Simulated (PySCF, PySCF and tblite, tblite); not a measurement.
# C7H8O: conformers and averaged spectra, part 2 of 2

PySCF and tblite. Atoms count from 0. The steps go on from the part before.

## 6. Couplings, conformer 2: B3LYP/6-31G*+pcJ-1

Job settings and geometry (Å):

```
{"job": {"xc": "B3LYP", "basis": {"default": "6-31G*", "H": "pcJ-1"}, "nuclei": ["H", "F", "P", "Si", "B"], "kind": "j"}, "charge": 0, "multiplicity": 1}
C      2.669896    -0.138986    -0.752691
C      1.712074     0.156245    -0.099344
C      0.537016     0.498879     0.681254
C     -0.262188    -0.766572     1.041151
C     -1.067011    -1.058229    -0.220744
C     -1.339786     0.295936    -0.840654
O     -2.125967     0.526015    -1.718806
C     -0.451019     1.316893    -0.159754
H      3.515704    -0.390779    -1.319775
H      0.860128     1.039902     1.575675
H      0.389122    -1.591958     1.324737
H     -0.932397    -0.549920     1.874914
H     -0.470970    -1.627393    -0.938606
H     -1.990920    -1.607110    -0.044341
H      0.031582     1.964917    -0.891001
H     -1.082865     1.941105     0.476575
```

Log:

```text
coarse grid: 13648 points
cycle   1  E = -346.6093129156  dE =  1.280e+00  |g| = 8.796e-01  |ddm| = 3.967e+00
cycle   2  E = -346.1483214343  dE =  4.610e-01  |g| = 1.750e+00  |ddm| = 2.576e+00
cycle   3  E = -346.7611017097  dE = -6.128e-01  |g| = 2.617e-01  |ddm| = 1.975e+00
cycle   4  E = -346.7767059385  dE = -1.560e-02  |g| = 8.015e-02  |ddm| = 3.188e-01
cycle   5  E = -346.7775086051  dE = -8.027e-04  |g| = 5.613e-02  |ddm| = 1.093e-01
cycle   6  E = -346.7782663836  dE = -7.578e-04  |g| = 1.088e-02  |ddm| = 5.117e-02
cycle   7  E = -346.7782943377  dE = -2.795e-05  |g| = 2.549e-03  |ddm| = 1.079e-02
cycle   8  E = -346.7782958635  dE = -1.526e-06  |g| = 6.568e-04  |ddm| = 3.084e-03
final grid: 132640 points
cycle   9  E = -346.7153452192  dE = -3.823e-05  |g| = 6.958e-03  |ddm| = 3.870e-02
cycle  10  E = -346.7153241157  dE =  2.110e-05  |g| = 1.220e-02  |ddm| = 1.640e-02
cycle  11  E = -346.7153559768  dE = -3.186e-05  |g| = 2.544e-03  |ddm| = 1.181e-02
cycle  12  E = -346.7153573183  dE = -1.341e-06  |g| = 3.372e-04  |ddm| = 2.185e-03
cycle  13  E = -346.7153573285  dE = -1.016e-08  |g| = 2.738e-04  |ddm| = 5.055e-04
cycle  14  E = -346.7153573463  dE = -1.776e-08  |g| = 5.969e-05  |ddm| = 2.639e-04
cycle  15  E = -346.7153573471  dE = -8.440e-10  |g| = 1.213e-05  |ddm| = 6.741e-05
converged SCF energy = -346.7153573471

Indirect spin-spin couplings (Hz)
  i      j    bonds     total        FC       PSO       DSO        SD
  8 H    9 H    4     -4.309    -3.766     0.986    -1.528         -
  8 H   10 H    5     -0.221     0.098     0.326    -0.645         -
  8 H   11 H    5     -0.643    -0.186     0.877    -1.335         -
  8 H   12 H    6     -0.257    -0.114    -0.014    -0.129         -
  8 H   13 H    6     -0.359    -0.012     0.668    -1.014         -
  8 H   14 H    5     -0.228     0.074     0.280    -0.581         -
  8 H   15 H    5     -0.612    -0.164     0.851    -1.298         -
  9 H   10 H    3      0.619     0.825     0.675    -0.881         -
  9 H   11 H    3      7.579     7.373    -0.075     0.280         -
  9 H   12 H    4     -1.351    -0.821     1.319    -1.848         -
  9 H   13 H    4      0.667     1.152     1.269    -1.754         -
  9 H   14 H    3      0.409     0.694     0.831    -1.116         -
  9 H   15 H    3      9.660     9.426    -0.143     0.377         -
 10 H   11 H    2    -13.139   -12.830     1.819    -2.129         -
 10 H   12 H    3      9.944     9.782    -0.108     0.270         -
 10 H   13 H    3      0.294     0.625     0.809    -1.140         -
 10 H   14 H    4      1.744     2.272     1.324    -1.852         -
 10 H   15 H    4     -0.818    -0.313     1.281    -1.786         -
 11 H   12 H    3     13.350    14.157     1.752    -2.560         -
 11 H   13 H    3      8.702     8.599    -0.041     0.144         -
 11 H   14 H    4     -0.867    -0.346     1.303    -1.824         -
 11 H   15 H    4      0.161    -0.078    -0.439     0.678         -
 12 H   13 H    2    -20.257   -20.080     1.805    -1.982         -
 12 H   14 H    4      0.722     1.014     0.628    -0.919         -
 12 H   15 H    4     -2.070    -1.448     1.369    -1.991         -
 13 H   14 H    4     -1.958    -1.328     1.363    -1.992         -
 13 H   15 H    4      0.779     1.118     0.718    -1.058         -
 14 H   15 H    2    -20.429   -20.271     1.771    -1.929         -
```

It took 21 s on 1 thread of Arm Neoverse V2, shared host; peak memory 0.93 GiB.

This run: HOMO -6.58 eV, LUMO -0.56 eV; dipole 2.69 D.

## 7. Averages: properties at PBE0/pcSseg-1

Job settings and geometry (Å):

```
{"job": {"study": "conf", "smiles": "C#C[C@@H]1CCC(=O)C1", "search": {"seed": 7391, "n_embed": 60, "ff_keep": 14, "window": 3.0, "nmax": 10, "temps": [220, 260, 298.15, 340, 380], "t_ref": 298.15, "order": 0.001}, "level": {"nmr": {"xc": "PBE0", "basis": "pcSseg-1"}, "j": {"xc": "B3LYP", "basis": {"default": "6-31G*", "H": "pcJ-1"}, "nuclei": ["H", "F", "P", "Si", "B"]}}, "kind": "conf"}, "charge": 0, "multiplicity": 1}
C      2.669896    -0.138986    -0.752691
C      1.712074     0.156245    -0.099344
C      0.537016     0.498879     0.681254
C     -0.262188    -0.766572     1.041151
C     -1.067011    -1.058229    -0.220744
C     -1.339786     0.295936    -0.840654
O     -2.125967     0.526015    -1.718806
C     -0.451019     1.316893    -0.159754
H      3.515704    -0.390779    -1.319775
H      0.860128     1.039902     1.575675
H      0.389122    -1.591958     1.324737
H     -0.932397    -0.549920     1.874914
H     -0.470970    -1.627393    -0.938606
H     -1.990920    -1.607110    -0.044341
H      0.031582     1.964917    -0.891001
H     -1.082865     1.941105     0.476575
```

Log:

```text
conformer  sym    E(xTB)   E(DFT)   G(298.15 K)  weight  dipole/D
    1     C1      0.017    0.132    0.039   0.4836    2.491
    2     C1      0.000    0.000    0.000   0.5164    2.820

mean shielding (ppm) by class
class atoms           220 K      260 K   298.15 K      340 K      380 K
  0 C  0            110.507    110.504    110.502      110.5    110.498
  1 C  1              94.86     94.879     94.894     94.907     94.917
  2 C  2            157.822    157.815    157.809    157.804    157.801
  3 C  3            153.361    153.347    153.336    153.327    153.319
  4 C  4            147.171    147.138    147.113    147.091    147.074
  5 C  5            -33.756    -33.748    -33.741    -33.736    -33.731
  6 O  6           -332.169   -332.166   -332.165   -332.163   -332.162
  7 C  7            138.767     138.75    138.736    138.724    138.715
  8 H  8             30.121     30.121      30.12     30.119     30.119
  9 H  9              28.69     28.695     28.699     28.702     28.705
 10 H  10            29.663     29.667     29.671     29.674     29.676
 11 H  11            29.562     29.556     29.552     29.548     29.546
 12 H  12            29.225      29.23     29.233     29.237     29.239
 13 H  13            29.588     29.589     29.589      29.59      29.59
 14 H  14            29.389     29.391     29.392     29.393     29.394
 15 H  15            29.286     29.283      29.28     29.278     29.276
```

It took 84 s on 1 thread of Arm Neoverse V2, shared host. This counts the runs that the step sums up.

The search (ETKDG and KDG, MMFF94s, GFN2-xTB) embedded 60 structures, kept 2 distinct ones after the force field and 2 after xTB; 2 were carried on (window 3.0 kcal/mol at the search's own energies). Energies: PBE0/pcSseg-1 with D3(BJ).

Conformer by conformer (298 K):

| no. | group | mirror pair | ΔE xTB | ΔE DFT | ΔG | weight (%) | μ (D) | A, B, C (GHz) |
| --- | --- | --- | --- | --- | --- | --- | --- | --- |
| 1 | C1 | no | 0.02 | 0.13 | 0.04 | 48.4 | 2.49 | 5.21, 1.31, 1.10 |
| 2 | C1 | no | 0.00 | 0.00 | 0.00 | 51.6 | 2.82 | 3.60, 1.59, 1.44 |

Energies in kcal/mol. ΔG holds xTB vibrations and rotation, symmetry numbers and mirror pairs.

Weights (%) by temperature:

```csv
no.,220 K,260 K,298 K,340 K,380 K
2,53.9,52.6,51.6,50.8,50.1
1,46.1,47.4,48.4,49.2,49.9
```

Other ways of weighting, at the same temperature:

```csv
scheme,2,1,mean μ (D)
DFT free energy,52,48,2.66
"DFT energy, symmetry counted",56,44,2.67
DFT energy alone,56,44,2.67
"xTB energy, symmetry counted",51,49,2.66
xTB free energy,47,53,2.65
lowest conformer only,100,0,2.82
equal weights,50,50,2.65
conformers found from three starts alone,0,100,2.49
```

Shifts against references run at the same level (¹H TMS 31.72, ¹³C TMS 186.9, ¹⁷O H2O 336.1 ppm of shielding), by class of atoms, at 298 K:

| atoms | environment | no. 2 | no. 1 | average |
| --- | --- | --- | --- | --- |
| C5 | ketone carbonyl carbon | 221.0 | 220.3 | 220.7 |
| C1 | alkyne carbon | 92.8 | 91.2 | 92.0 |
| C0 | terminal alkyne carbon | 76.3 | 76.5 | 76.4 |
| C7 | sp3 CH2 α to a carbonyl | 47.5 | 48.9 | 48.2 |
| C4 | sp3 CH2 α to a carbonyl | 38.6 | 41.1 | 39.8 |
| C3 | sp3 CH2 in a ring | 33.0 | 34.2 | 33.6 |
| C2 | propargylic sp3 CH | 28.8 | 29.4 | 29.1 |
| H9 | hydrogen on a propargylic sp3 CH | 3.21 | 2.81 | 3.02 |
| H12 | hydrogen on an sp3 CH2 α to a carbonyl | 2.66 | 2.30 | 2.48 |
| H15 | hydrogen on an sp3 CH2 α to a carbonyl | 2.31 | 2.58 | 2.44 |
| H14 | hydrogen on an sp3 CH2 α to a carbonyl | 2.40 | 2.25 | 2.32 |
| H11 | hydrogen on an sp3 CH2 in a ring | 1.95 | 2.39 | 2.16 |
| H13 | hydrogen on an sp3 CH2 α to a carbonyl | 2.15 | 2.10 | 2.13 |
| H10 | hydrogen on an sp3 CH2 in a ring | 2.22 | 1.86 | 2.05 |
| H8 | hydrogen on a terminal alkyne carbon | 1.56 | 1.64 | 1.60 |
| O6 | ketone oxygen | 668.3 | 668.2 | 668.2 |

Couplings (Hz, B3LYP/6-31G*+pcJ-1; one pair named for each class), from conformers that hold 100 % of the weight:

```csv
pair,bonds,no. 2,no. 1,average
H14–H15,2,-20.4,-20.8,-20.6
H12–H13,2,-20.3,-20.6,-20.4
H10–H11,2,-13.1,-13.6,-13.4
H10–H12,3,9.9,9.2,9.6
H11–H13,3,8.7,9.9,9.3
H9–H15,3,9.7,8.8,9.2
H9–H11,3,7.6,7.2,7.4
H11–H12,3,13.3,0.3,7.0
H10–H13,3,0.3,13.4,6.6
H9–H10,3,0.6,12.3,6.3
H9–H14,3,0.4,12.5,6.3
H8–H9,4,-4.3,-3.8,-4.1
H12–H15,4,-2.1,-1.9,-2.0
H13–H14,4,-2.0,-2.0,-2.0
H9–H12,4,-1.4,-1.1,-1.2
H10–H15,4,-0.8,-1.0,-0.9
H11–H14,4,-0.9,-1.0,-0.9
H10–H14,4,1.7,0.0,0.9
H12–H14,4,0.7,1.1,0.9
```

Effective distances for nuclear Overhauser effects, ⟨r⁻⁶⟩^(−1/6) over all pairs of two classes (Å): H12···H13 1.76; H14···H15 1.76; H10···H11 1.77; H9···H11 2.42; H9···H15 2.42; H10···H12 2.43; H11···H13 2.43; H9···H10 2.82.

## 8. Results

What follows sums up all 2 parts.

```
                           quantity                                                value
                         conformers  2; the first in weight is no. 2 (C1), 52 % at 298 K
            root-mean-square dipole                                               2.67 D
averaged ¹³C shifts (PBE0/pcSseg-1)        220.7, 92.0, 76.4, 48.2, 39.8, 33.6, 29.1 ppm
 averaged ¹H shifts (PBE0/pcSseg-1)   3.02, 2.48, 2.44, 2.32, 2.16, 2.13, 2.05, 1.60 ppm
```

In words: Conformer 2 leads with 52 % at 298 K, and its share goes from 54 % at 220 K to 50 % at 380 K. Among conformers over 5 %, H11 differs by 0.43 ppm, while the average moves by 0.02 ppm from 220 to 380 K. Among vicinal couplings, H10–H13 differs most between the conformers listed (0.3 for no. 2, 13.4 for no. 1; average 6.6 Hz).
